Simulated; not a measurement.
# CsZn: one candidate structure

Where does CsZn go from the start given, AuCd (B19) type (Pmma, No. 51)?

Method: DFT PBE, scalar-relativistic, plane waves, PAW.

### 1 The starting structure

It takes space group Pmma (No. 51, orthorhombic). The conventional cell has a = 5.613 Å, b = 3.714 Å, c = 5.731 Å, α = 90.00°, β = 90.00°, γ = 90.00°. Cs (site symmetry mm2) is surrounded by 8 Zn at 3.41 to 3.44 Å and 4 Cs at 3.53 to 3.71 Å. Around Zn (site symmetry mm2) lie 8 Cs at 3.41 to 3.44 Å and 4 Zn at 3.54 to 3.71 Å.

Coordinates:

```
Cs Zn
1.0
     5.61277    0.00000    0.00000
     0.00000    3.71434    0.00000
     0.00000    0.00000    5.73069
Cs Zn
2 2
Direct
  0.75000 0.00000 0.68700
  0.25000 0.00000 0.31300
  0.75000 0.50000 0.18800
  0.25000 0.50000 0.81200
```

### 2 Probe: one point at the start

Input file input.yaml:

```yaml
crystal:
  lattice:
    - [5.6127739503, 0.0, 0.0]
    - [0.0, 3.7143357024, 0.0]
    - [0.0, 0.0, 5.7306893694]
  atoms:
    - { symbol: Cs, position: [0.75, 0.0, 0.687] }
    - { symbol: Cs, position: [0.25, 0.0, 0.313] }
    - { symbol: Zn, position: [0.75, 0.5, 0.188] }
    - { symbol: Zn, position: [0.25, 0.5, 0.812] }
basis:
  ecutwfc: 420
kpoints:
  mp_grid: { grid: [4, 6, 4] }
hamiltonian:
  xc: pbe
scf:
  occupations: { method: gaussian, width: 0.1 }
  lower_state_search: "off"
output:
  forces: true
  stress: true
  eigenvalues: true
```

Command:

```console
dft run input.yaml --threads 1 --pin off --max-ram 2560MiB --backend cpu --events-out ev --progress --plain --runs-dir out
```

Log, shortened:

```text
[...]
SCF converged after 8 iterations
Free energy (F): -17977.528848 eV
[...]
E sigma→0 (E₀):  -17977.518845 eV
Entropy (-TS):   -0.020006 eV (-5.001 meV/atom)
Fermi energy:    8.757497 eV
[...]
--- Forces (eV/Å), atoms counted from 1 ---
  atom   1  Cs     0.00000000     0.00000000     0.52112836
  atom   2  Cs     0.00000000     0.00000000    -0.52112836
  atom   3  Zn     0.00000000     0.00000000    -0.32770138
  atom   4  Zn     0.00000000     0.00000000     0.32770138
[...]
--- Stress (GPa, compression-positive) ---
        6.944708       0.000000       0.000000
        0.000000       5.883524       0.000000
        0.000000       0.000000       7.160584
  P = ⅓ Tr σ = 6.6629 GPa (66.629 kbar)
--- Band table (eV; the first three rows and the last of 36) ---
  k-point 0: bands = ["-14.3997", "-14.0239", "-2.0681", "-1.7360", "-0.8361", "-0.5030", "-0.4178", "-0.0496", "1.2400", "1.2425", "1.2807", "1.2909", "1.3276", "1.3276", "1.3389", "1.3529", "1.3728", "1.4066", "3.3680", "4.8337", "9.0907", "9.7395", "10.8374", "11.0142", "11.7743", "12.6708"]
[...]
```

Wall time 8 s (1 thread of Arm Neoverse V1, shared host); peak memory 0.4 GiB.

The probe gives pressure 6.7 GPa, largest force 0.52 eV/Å, gap on this mesh none (metal). With stress or forces this large, a rough relaxation on a coarse mesh goes ahead of the careful one.

### 3 A loose first relaxation

input.yaml: that of step 2 with these lines changed.

```diff
@@ -23 +23,6 @@
   eigenvalues: true
+relax:
+  adjacent_minimum: "off"
+  f_tol: 0.04
+  max_steps: 70
+  cell: { stress_tol: 0.4 }
```

Command:

```console
dft run input.yaml --threads 1 --pin off --max-ram 2560MiB --backend cpu --events-out ev --progress --plain --runs-dir out
```

Log:

```text
Warning: RAYON_NUM_THREADS=1 ignored (pool sized by the plan → 1); use --threads N
Engine: dft, aarch64-unknown-linux-gnu
Pseudopotentials: kind: paw
Pseudopotential: Cs, paw, valence charge 9, recommended cutoff 420 eV (normal), Cs.paw
Pseudopotential: Zn, paw, valence charge 12, recommended cutoff 420 eV (normal), Zn.paw
Functional definition: PBE
  parameter kappa = 0.804
  parameter beta = 0.06672455060314922
  exchange = pbe_x(kappa = kappa, mu = beta*pi^2/3)
  correlation = pbe_c(beta = beta)
Crystal: 4 atoms, lattice volume = 119.472 Å³
Basis set: ecut = 420 eV, 2357 PW (Γ), exchange–correlation on 80×50×80 points (8 copies of the dense FFT grid, shifted against one another)
Bands: 26, of which v1, the nominal top of the filled ones, is band 21 counted from 1 (20 counted from 0)
Symmetry: 8 space group operations
Space group: Pmma (ITA 51), of the structure as read, at distance tolerance 4.9e-5 Å
k-points: 36 of 96
Non-local potential: Cs, projectors of the file, l = 0: 3, l = 1: 2, l = 2: 2, l = 3: 2
Non-local potential: Zn, projectors of the file, l = 0: 2, l = 1: 2, l = 2: 3, l = 3: 1
PAW form: soft (Blöchl's): semilocal exchange-correlation on the pseudo side does not see the compensation charge
PAW one-centre angular grid: Cs, 194 points (default); XC on 64 Gauss nodes
PAW one-centre angular grid: Zn, 590 points (default); XC on 64 Gauss nodes
Initial density: superposition of atomic densities (neutral atoms: chi_scale 0, normalization atom), corrected by the library's trained network
Initial wavefunctions: pseudopotential atomic-orbital guess
Functional: x = pbe(κ = 0.804, μ = 0.2195149727645171), c = pbe(β = 0.06672455060314922)
SCF iter   1: F=—  HF=-17977.533728 eV  |F-HF|=—  |Δ(HF+E_count)|=         —  Δρ=2.81e-3  dr2=1.70e-2  ethr=1.77e-3  ⟨swp⟩=7.8  Hψ=4359  notcnv=0
preconditioner: auto → Kerker (q_TF=auto, 2.292 Å⁻¹)  [metal: Δε(μ)=0.071 eV  Ē_g=9.086 eV  σ=0.100 eV  W_gap=0.35  n_scr=22 (ndim 8)  ℏωp=20.9 eV  f_vac=0.000  D(μ)=3.97/eV (n_scr^D=30)]
SCF iter   2: F=—  HF=-17977.530457 eV  |F-HF|=—  |Δ(HF+E_count)|=   3.27e-3  Δρ=1.67e-3  dr2=9.00e-3  ethr=4.04e-5  ⟨swp⟩=2.0  Hψ=1692  notcnv=0
SCF iter   3: F=—  HF=-17977.530755 eV  |F-HF|=—  |Δ(HF+E_count)|=   2.98e-4  Δρ=2.19e-3  dr2=3.55e-3  ethr=2.14e-5  ⟨swp⟩=2.0  Hψ=1397  notcnv=0
SCF iter   4: F=—  HF=-17977.528862 eV  |F-HF|=—  |Δ(HF+E_count)|=   1.89e-3  Δρ=3.61e-4  dr2=3.08e-4  ethr=8.46e-6  ⟨swp⟩=2.0  Hψ=1285  notcnv=0
SCF iter   5: F=—  HF=-17977.528850 eV  |F-HF|=—  |Δ(HF+E_count)|=   1.22e-5  Δρ=1.64e-4  dr2=4.53e-5  ethr=7.33e-7  ⟨swp⟩=2.1  Hψ=1545  notcnv=0
SCF iter   6: F=—  HF=-17977.528848 eV  |F-HF|=—  |Δ(HF+E_count)|=   2.55e-6  Δρ=2.64e-5  dr2=1.52e-6  ethr=1.08e-7  ⟨swp⟩=2.2  Hψ=1632  notcnv=0
SCF iter   7: F=—  HF=-17977.528848 eV  |F-HF|=—  |Δ(HF+E_count)|=   6.70e-7  Δρ=2.43e-5  dr2=4.62e-7  ethr=3.61e-9  ⟨swp⟩=2.0  Hψ=1648  notcnv=0
SCF iter   8: F=-17977.528848 eV  HF=-17977.528848 eV  |F-HF|=5.64e-8  |Δ(HF+E_count)|=   2.89e-8  Δρ=7.01e-6  dr2=5.83e-8  ethr=2.38e-10  ⟨swp⟩=4.2  Hψ=3922  notcnv=0
SCF 1 converged in 8 iterations: F = -17977.528848 eV  dr2 = 5.83e-8
relax step   1: F+E_penalty+E_count = -17977.52884822 eV  Δ(F+E_penalty+E_count) = +0.000e0 eV  max|allowed force component| = 5.211e-1 eV/Å  Δτ_max = 0.0000 Å  P = +6.663 GPa  Ω = 119.472 Å³  (8 SCF iters, dr2 threshold 1.00e-7 eV, accepted)
Crystal: 4 atoms, lattice volume = 135.749 Å³
Basis set: ecut = 420 eV, 2639 PW (Γ), exchange–correlation on 80×50×80 points (8 copies of the dense FFT grid, shifted against one another)
Initial density: handed on by an earlier stage of this run
Initial wavefunctions: those handed on with the density
iter 1 solved again at ethr=3.58e-4 eV; its pass at ethr=3.10e-3 eV (dr2=1.50e-1 eV) is discarded
SCF iter   1: F=—  HF=-17978.154481 eV  |F-HF|=—  |Δ(HF+E_count)|=         —  Δρ=7.12e-3  dr2=1.50e-1  ethr=3.58e-4  ⟨swp⟩=1.0  Hψ=6257  notcnv=0
preconditioner: auto → Kerker (q_TF=auto, 2.244 Å⁻¹)  [metal: Δε(μ)=0.032 eV  Ē_g=9.117 eV  σ=0.100 eV  W_gap=0.18  n_scr=30 (ndim 8)  ℏωp=19.6 eV  f_vac=0.000  D(μ)=4.63/eV (n_scr^D=38)]
SCF iter   2: F=—  HF=-17978.127449 eV  |F-HF|=—  |Δ(HF+E_count)|=   2.70e-2  Δρ=3.36e-3  dr2=5.94e-2  ethr=3.58e-4  ⟨swp⟩=2.0  Hψ=1325  notcnv=0
SCF iter   3: F=—  HF=-17978.116284 eV  |F-HF|=—  |Δ(HF+E_count)|=   1.12e-2  Δρ=2.52e-3  dr2=2.62e-2  ethr=1.41e-4  ⟨swp⟩=2.0  Hψ=1590  notcnv=0
SCF iter   4: F=—  HF=-17978.109507 eV  |F-HF|=—  |Δ(HF+E_count)|=   6.78e-3  Δρ=1.05e-3  dr2=1.70e-3  ethr=6.24e-5  ⟨swp⟩=2.0  Hψ=1444  notcnv=0
SCF iter   5: F=—  HF=-17978.109720 eV  |F-HF|=—  |Δ(HF+E_count)|=   2.13e-4  Δρ=2.53e-4  dr2=1.69e-4  ethr=4.04e-6  ⟨swp⟩=2.6  Hψ=1868  notcnv=0
SCF iter   6: F=—  HF=-17978.109748 eV  |F-HF|=—  |Δ(HF+E_count)|=   2.80e-5  Δρ=9.39e-5  dr2=1.17e-5  ethr=4.02e-7  ⟨swp⟩=2.4  Hψ=1571  notcnv=0
SCF iter   7: F=—  HF=-17978.109754 eV  |F-HF|=—  |Δ(HF+E_count)|=   5.97e-6  Δρ=1.89e-5  dr2=5.45e-7  ethr=2.78e-8  ⟨swp⟩=2.0  Hψ=1696  notcnv=0
SCF iter   8: F=-17978.109754 eV  HF=-17978.109754 eV  |F-HF|=2.91e-8  |Δ(HF+E_count)|=   4.14e-7  Δρ=5.72e-6  dr2=6.84e-8  ethr=9.52e-10  ⟨swp⟩=8.0  Hψ=4508  notcnv=0
SCF 2 converged in 8 iterations: F = -17978.109754 eV  dr2 = 6.84e-8
relax step   2: F+E_penalty+E_count = -17978.10975446 eV  Δ(F+E_penalty+E_count) = -5.809e-1 eV  max|allowed force component| = 1.343e-1 eV/Å  Δτ_max = 0.0861 Å  P = +3.661 GPa  Ω = 135.749 Å³  energy of the carried Pulay correction = -1.696e-3 eV  (8 SCF iters, dr2 threshold 4.00e-7 eV, accepted)
Crystal: 4 atoms, lattice volume = 153.381 Å³
Basis set: ecut = 420 eV, 2985 PW (Γ), exchange–correlation on 80×50×80 points (8 copies of the dense FFT grid, shifted against one another)
iter 1 solved again at ethr=1.63e-4 eV; its pass at ethr=3.10e-3 eV (dr2=6.84e-2 eV) is discarded
SCF iter   1: F=—  HF=-17978.427408 eV  |F-HF|=—  |Δ(HF+E_count)|=         —  Δρ=5.35e-3  dr2=7.05e-2  ethr=1.63e-4  ⟨swp⟩=1.1  Hψ=6103  notcnv=0
preconditioner: auto → Kerker (q_TF=auto, 2.199 Å⁻¹)  [metal: Δε(μ)=0.029 eV  Ē_g=8.976 eV  σ=0.100 eV  W_gap=0.16  n_scr=30 (ndim 8)  ℏωp=18.5 eV  f_vac=0.000  D(μ)=4.30/eV (n_scr^D=30)]
SCF iter   2: F=—  HF=-17978.412415 eV  |F-HF|=—  |Δ(HF+E_count)|=   1.50e-2  Δρ=1.91e-3  dr2=1.95e-2  ethr=1.63e-4  ⟨swp⟩=2.0  Hψ=1296  notcnv=0
SCF iter   3: F=—  HF=-17978.407534 eV  |F-HF|=—  |Δ(HF+E_count)|=   4.88e-3  Δρ=1.42e-3  dr2=9.55e-3  ethr=4.63e-5  ⟨swp⟩=2.0  Hψ=1584  notcnv=0
SCF iter   4: F=—  HF=-17978.405080 eV  |F-HF|=—  |Δ(HF+E_count)|=   2.45e-3  Δρ=5.82e-4  dr2=7.08e-4  ethr=2.27e-5  ⟨swp⟩=2.0  Hψ=1403  notcnv=0
SCF iter   5: F=—  HF=-17978.405118 eV  |F-HF|=—  |Δ(HF+E_count)|=   3.79e-5  Δρ=1.37e-4  dr2=1.51e-4  ethr=1.69e-6  ⟨swp⟩=2.3  Hψ=1673  notcnv=0
SCF iter   6: F=—  HF=-17978.405143 eV  |F-HF|=—  |Δ(HF+E_count)|=   2.46e-5  Δρ=8.23e-5  dr2=1.00e-5  ethr=3.60e-7  ⟨swp⟩=2.0  Hψ=1620  notcnv=0
SCF iter   7: F=—  HF=-17978.405143 eV  |F-HF|=—  |Δ(HF+E_count)|=   7.72e-7  Δρ=2.17e-5  dr2=1.05e-6  ethr=2.38e-8  ⟨swp⟩=2.4  Hψ=1704  notcnv=0
SCF iter   8: F=-17978.405143 eV  HF=-17978.405143 eV  |F-HF|=2.12e-8  |Δ(HF+E_count)|=   1.01e-7  Δρ=4.54e-6  dr2=4.76e-8  ethr=9.52e-10  ⟨swp⟩=7.4  Hψ=4639  notcnv=0
SCF 3 converged in 8 iterations: F = -17978.405143 eV  dr2 = 4.76e-8
relax step   3: F+E_penalty+E_count = -17978.40514343 eV  Δ(F+E_penalty+E_count) = -2.954e-1 eV  max|allowed force component| = 1.383e-1 eV/Å  Δτ_max = 0.0196 Å  P = +1.716 GPa  Ω = 153.381 Å³  energy of the carried Pulay correction = -3.306e-3 eV  (8 SCF iters, dr2 threshold 4.00e-7 eV, accepted)
[... from here on, the SCF cycles and remarks between the steps are left out ...]
relax step   4: F+E_penalty+E_count = -17978.53042214 eV  Δ(F+E_penalty+E_count) = -1.253e-1 eV  max|allowed force component| = 4.481e-2 eV/Å  Δτ_max = 0.0752 Å  P = +0.568 GPa  Ω = 168.066 Å³  energy of the carried Pulay correction = -4.499e-3 eV  (8 SCF iters, dr2 threshold 4.00e-7 eV, accepted)
relax step   5: F+E_penalty+E_count = -17978.55011449 eV  Δ(F+E_penalty+E_count) = -1.969e-2 eV  max|allowed force component| = 2.136e-2 eV/Å  Δτ_max = 0.0520 Å  P = -0.151 GPa  Ω = 177.249 Å³  energy of the carried Pulay correction = -5.187e-3 eV  (8 SCF iters, dr2 threshold 4.00e-7 eV, accepted)
relax step   6: F+E_penalty+E_count = -17978.61073685 eV  Δ(F+E_penalty+E_count) = -6.062e-2 eV  max|allowed force component| = 2.010e-2 eV/Å  Δτ_max = 0.0000 Å  P = +0.532 GPa  Ω = 177.249 Å³  stress off target by 8.63e-1 GPa  SCF on the basis re-selected at this cell (its energy is not comparable with the rows above)  (8 SCF iters)
relax step   7: F+E_penalty+E_count = -17978.63554996 eV  Δ(F+E_penalty+E_count) = -2.481e-2 eV  max|allowed force component| = 1.749e-2 eV/Å  Δτ_max = 0.0256 Å  P = +0.272 GPa  Ω = 184.563 Å³  energy of the carried Pulay correction = -5.896e-4 eV  (7 SCF iters, dr2 threshold 4.00e-7 eV, accepted)
relax step   8: F+E_penalty+E_count = -17978.65196680 eV  Δ(F+E_penalty+E_count) = -1.642e-2 eV  max|allowed force component| = 1.359e-2 eV/Å  Δτ_max = 0.0678 Å  P = +0.025 GPa  Ω = 192.832 Å³  energy of the carried Pulay correction = -1.409e-3 eV  (8 SCF iters, dr2 threshold 4.00e-7 eV, accepted)
relax step   9: F+E_penalty+E_count = -17978.65388055 eV  Δ(F+E_penalty+E_count) = -1.914e-3 eV  max|allowed force component| = 1.241e-2 eV/Å  Δτ_max = 0.0493 Å  P = -0.043 GPa  Ω = 195.310 Å³  energy of the carried Pulay correction = -1.690e-3 eV  (9 SCF iters, accepted)
relax step  10: F+E_penalty+E_count = -17978.65493606 eV  Δ(F+E_penalty+E_count) = -1.056e-3 eV  max|allowed force component| = 8.169e-3 eV/Å  Δτ_max = 0.0432 Å  P = -0.054 GPa  Ω = 195.554 Å³  energy of the carried Pulay correction = -1.719e-3 eV  (8 SCF iters, accepted)
relax step  11: F+E_penalty+E_count = -17978.65635419 eV  Δ(F+E_penalty+E_count) = -1.418e-3 eV  max|allowed force component| = 1.897e-2 eV/Å  Δτ_max = 0.1574 Å  P = -0.030 GPa  Ω = 194.674 Å³  energy of the carried Pulay correction = -1.618e-3 eV  (10 SCF iters, accepted)
Basis set: ecut = 420 eV, 3803 PW (Γ), exchange–correlation on 90×64×90 points (8 copies of the dense FFT grid, shifted against one another)
iter 1 solved again at ethr=3.21e-7 eV; its pass at ethr=3.10e-3 eV (dr2=1.35e-4 eV) is discarded
SCF iter   1: F=—  HF=-17978.639971 eV  |F-HF|=—  |Δ(HF+E_count)|=         —  Δρ=6.30e-4  dr2=5.78e-5  ethr=3.21e-7  ⟨swp⟩=3.2  Hψ=7014  notcnv=0
preconditioner: auto → Kerker (q_TF=auto, 2.113 Å⁻¹)  [metal: Δε(μ)=0.054 eV  Ē_g=8.647 eV  σ=0.100 eV  W_gap=0.29  n_scr=30 (ndim 8)  ℏωp=16.4 eV  f_vac=0.000  D(μ)=4.41/eV (n_scr^D=30)]
SCF iter   2: F=—  HF=-17978.653642 eV  |F-HF|=—  |Δ(HF+E_count)|=   1.37e-2  Δρ=3.18e-4  dr2=5.29e-6  ethr=1.38e-7  ⟨swp⟩=2.0  Hψ=1632  notcnv=0
SCF iter   3: F=—  HF=-17978.657972 eV  |F-HF|=—  |Δ(HF+E_count)|=   4.33e-3  Δρ=7.85e-5  dr2=1.58e-6  ethr=1.26e-8  ⟨swp⟩=2.1  Hψ=1644  notcnv=0
SCF iter   4: F=—  HF=-17978.658231 eV  |F-HF|=—  |Δ(HF+E_count)|=   2.58e-4  Δρ=1.66e-5  dr2=6.27e-7  ethr=3.77e-9  ⟨swp⟩=2.0  Hψ=1065  notcnv=0
SCF iter   5: F=—  HF=-17978.658239 eV  |F-HF|=—  |Δ(HF+E_count)|=   8.67e-6  Δρ=6.65e-6  dr2=2.91e-7  ethr=1.49e-9  ⟨swp⟩=1.0  Hψ=936  notcnv=0
SCF iter   6: F=—  HF=-17978.658239 eV  |F-HF|=—  |Δ(HF+E_count)|=   7.34e-8  Δρ=3.57e-6  dr2=1.09e-7  ethr=6.93e-10  ⟨swp⟩=1.0  Hψ=936  notcnv=0
SCF iter   7: F=-17978.658239 eV  HF=-17978.658239 eV  |F-HF|=2.59e-9  |Δ(HF+E_count)|=  4.44e-10  Δρ=6.90e-7  dr2=1.37e-9  ethr=6.10e-12  ⟨swp⟩=3.5  Hψ=4344  notcnv=0
SCF 12 converged in 7 iterations: F = -17978.658239 eV  dr2 = 1.37e-9
relax step  12: F+E_penalty+E_count = -17978.65823936 eV  Δ(F+E_penalty+E_count) = -1.885e-3 eV  max|allowed force component| = 1.897e-2 eV/Å  Δτ_max = 0.0000 Å  P = -0.025 GPa  Ω = 194.674 Å³  stress off target by 1.09e-1 GPa  SCF on the basis re-selected at this cell (its energy is not comparable with the rows above)  (7 SCF iters)
basis re-selected at this cell: Δ(F+E_penalty+E_count) = -1.885e-3 eV, ΔP = +0.005 GPa vs the last step (what re-selecting the basis moved, of the pressure what is left beyond the Pulay correction that the steps carried, after the strain that the cell walked since its last selection, with what the two solves' SCF thresholds leave and, on support functions, any second-order correction that the steps lacked; it is no measure of the basis error at this ecutwfc). The dense FFT grid was sized anew with the basis: this SCF ran on 45×32×45 points, the steps before it on 45×30×45, so part of this shift can come from that change (see relax.cell in the input reference). This SCF's stress stands 1.09e-1 GPa from its target on what of the cell is left free (relax.cell.stress_tol is 4.00e-1 GPa) and its largest allowed force component is 1.90e-2 eV/Å (relax.f_tol is 4.00e-2 eV/Å): within both
SCF converged after 7 iterations
Free energy (F): -17978.658239 eV
Harris-Foulkes:  -17978.658239 eV  (|F-HF|=2.59e-9)
Internal energy: -17978.636477 eV  (E = F + TS)
E sigma→0 (E₀):  -17978.647358 eV
Entropy (-TS):   -0.021763 eV (-5.441 meV/atom)
Fermi energy:    4.636716 eV
--- Per-component energies (eV) ---
  E_band       = -179.550663
  E_kinetic    = 542.297257
  E_local      = -4895.731289  (includes V_loc(G=0)·N_el)
  E_nonlocal   = 1284.292837
  E_hartree    = 2034.361578
  E_xc         = -618.837486
  E_vxc        = -350.597777  (∫ρ·V_xc dr)
  E_paw        = -13784.949752  (= ΣΔE_a)
  E_vpaw       = -828.532228  (= ΣTr[D̂ρ^β])
  E_aug_tail   = -0.000733  (compensation charges beyond the density's cutoff)
  E_ewald      = -2540.068889
  E_smearing   = -0.021763  (= −TS)
  E_closure    = 0.000000  (closes the sum)
  Σ components = -17978.658239   (vs F -17978.658239, Δ=0.00e0)
--- Forces (eV/Å), atoms counted from 1 ---
  atom   1  Cs     0.00000000     0.00000000    -0.01897046
  atom   2  Cs     0.00000000     0.00000000     0.01897046
  atom   3  Zn     0.00000000     0.00000000     0.00708854
  atom   4  Zn     0.00000000     0.00000000    -0.00708854
  max |Σ_I F_I| component: 0.00e0 eV/Å
--- Stress (GPa, compression-positive) ---
        0.006620       0.000000       0.000000
        0.000000      -0.109300       0.000000
        0.000000       0.000000       0.027091
  P = ⅓ Tr σ = -0.0252 GPa (-0.252 kbar)
--- Band table (eV; the first three rows and the last of 36) ---
  k-point 0: bands = ["-18.5212", "-18.4703", "-5.5642", "-5.5636", "-5.2529", "-5.1913", "-5.1902", "-5.1569", "-2.7218", "-2.7217", "-2.7179", "-2.7132", "-2.7126", "-2.7066", "-2.7023", "-2.7016", "-2.6959", "-2.6755", "0.0026", "1.2096", "5.3376", "5.3488", "6.2165", "6.3498", "6.4524", "7.1743"]
  k-point 1: bands = ["-18.5137", "-18.4777", "-5.5307", "-5.5126", "-5.2711", "-5.2484", "-5.2398", "-5.1720", "-2.7185", "-2.7143", "-2.7125", "-2.7110", "-2.7072", "-2.7072", "-2.7032", "-2.6996", "-2.6962", "-2.6816", "0.2646", "1.1817", "4.8264", "5.4453", "6.0131", "6.1190", "6.8677", "6.9364"]
  k-point 2: bands = ["-18.4959", "-18.4952", "-5.4259", "-5.4215", "-5.3863", "-5.3812", "-5.2078", "-5.2061", "-2.7127", "-2.7116", "-2.7078", "-2.7063", "-2.7021", "-2.7005", "-2.6996", "-2.6995", "-2.6984", "-2.6950", "0.7989", "0.8652", "4.9551", "5.0054", "5.6891", "5.7905", "6.7526", "6.7952"]
  k-point 35: bands = ["-18.4822", "-18.4822", "-5.5901", "-5.5901", "-5.4797", "-5.4797", "-5.1199", "-5.1199", "-2.7191", "-2.7191", "-2.7094", "-2.7094", "-2.7080", "-2.7080", "-2.7064", "-2.7064", "-2.6821", "-2.6821", "1.0544", "1.0544", "5.2100", "5.2100", "5.3880", "5.3880", "6.3228", "6.3228"]
--- Relaxed structure (10 steps of the walk, 10 accepted, 2 SCFs on fresh bases) ---
  F+E_penalty+E_count = -17978.65823936 eV   max|allowed force component| = 1.897e-2 eV/Å   (the final SCF, on the basis selected at the relaxed cell)
  cell:  # Å, volume = 194.6740 Å³
    - [6.395019065779499, 0.0, 0.0]
    - [0.0, 4.768865401643641, 0.0]
    - [0.0, 0.0, 6.383385480583104]
  atoms:
    - { symbol: Cs, position: [0.75, 0.0, 0.7505323592281845] }
    - { symbol: Cs, position: [0.25, 0.0, 0.24946764077181538] }
    - { symbol: Zn, position: [0.75, 0.5, 0.24379771991350288] }
    - { symbol: Zn, position: [0.25, 0.5, 0.7562022800864973] }
```

It took 2.5 min on 1 thread of Arm Neoverse V1, shared host; peak memory 0.49 GiB.

The steps of the relaxation:

| step | E - E(step 1) (eV/cell) | largest force component (eV/Å) | pressure (GPa) | volume (Å³) |
| --- | --- | --- | --- | --- |
| 1 | 0.0000 | 0.5211 | 6.66 | 119.47 |
| 2 | -0.5809 | 0.1343 | 3.66 | 135.75 |
| 3 | -0.8763 | 0.1383 | 1.72 | 153.38 |
| 4 | -1.0016 | 0.0448 | 0.57 | 168.07 |
| 5 | -1.0213 | 0.0214 | -0.15 | 177.25 |
| 6 | -1.0819 | 0.0201 | 0.53 | 177.25 |
| 7 | -1.1067 | 0.0175 | 0.27 | 184.56 |
| 8 | -1.1231 | 0.0136 | 0.02 | 192.83 |
| 9 | -1.1250 | 0.0124 | -0.04 | 195.31 |
| 10 | -1.1261 | 0.0082 | -0.05 | 195.55 |
| 11 | -1.1275 | 0.0190 | -0.03 | 194.67 |
| 12 | -1.1294 | 0.0190 | -0.03 | 194.67 |

Step 1 is the start. Steps 6, 12 each repeat the geometry before them on a plane-wave basis chosen anew, so the energy can jump there without any move.

|  | before | after | change |
| --- | --- | --- | --- |
| a (Å) | 5.613 | 6.395 | +13.9 % |
| b (Å) | 3.714 | 4.769 | +28.4 % |
| c (Å) | 5.731 | 6.383 | +11.4 % |
| volume (Å³/atom) | 29.87 | 48.67 | +62.9 % |
| shortest distance (Å) | 3.410 | 3.950 | +15.8 % |
| space group (0.01 Å) | Pmma | Pmma | same |

The run keeps the 8 symmetry operations of the start, so it could not have lowered the symmetry.

[end of part 1 of 2]
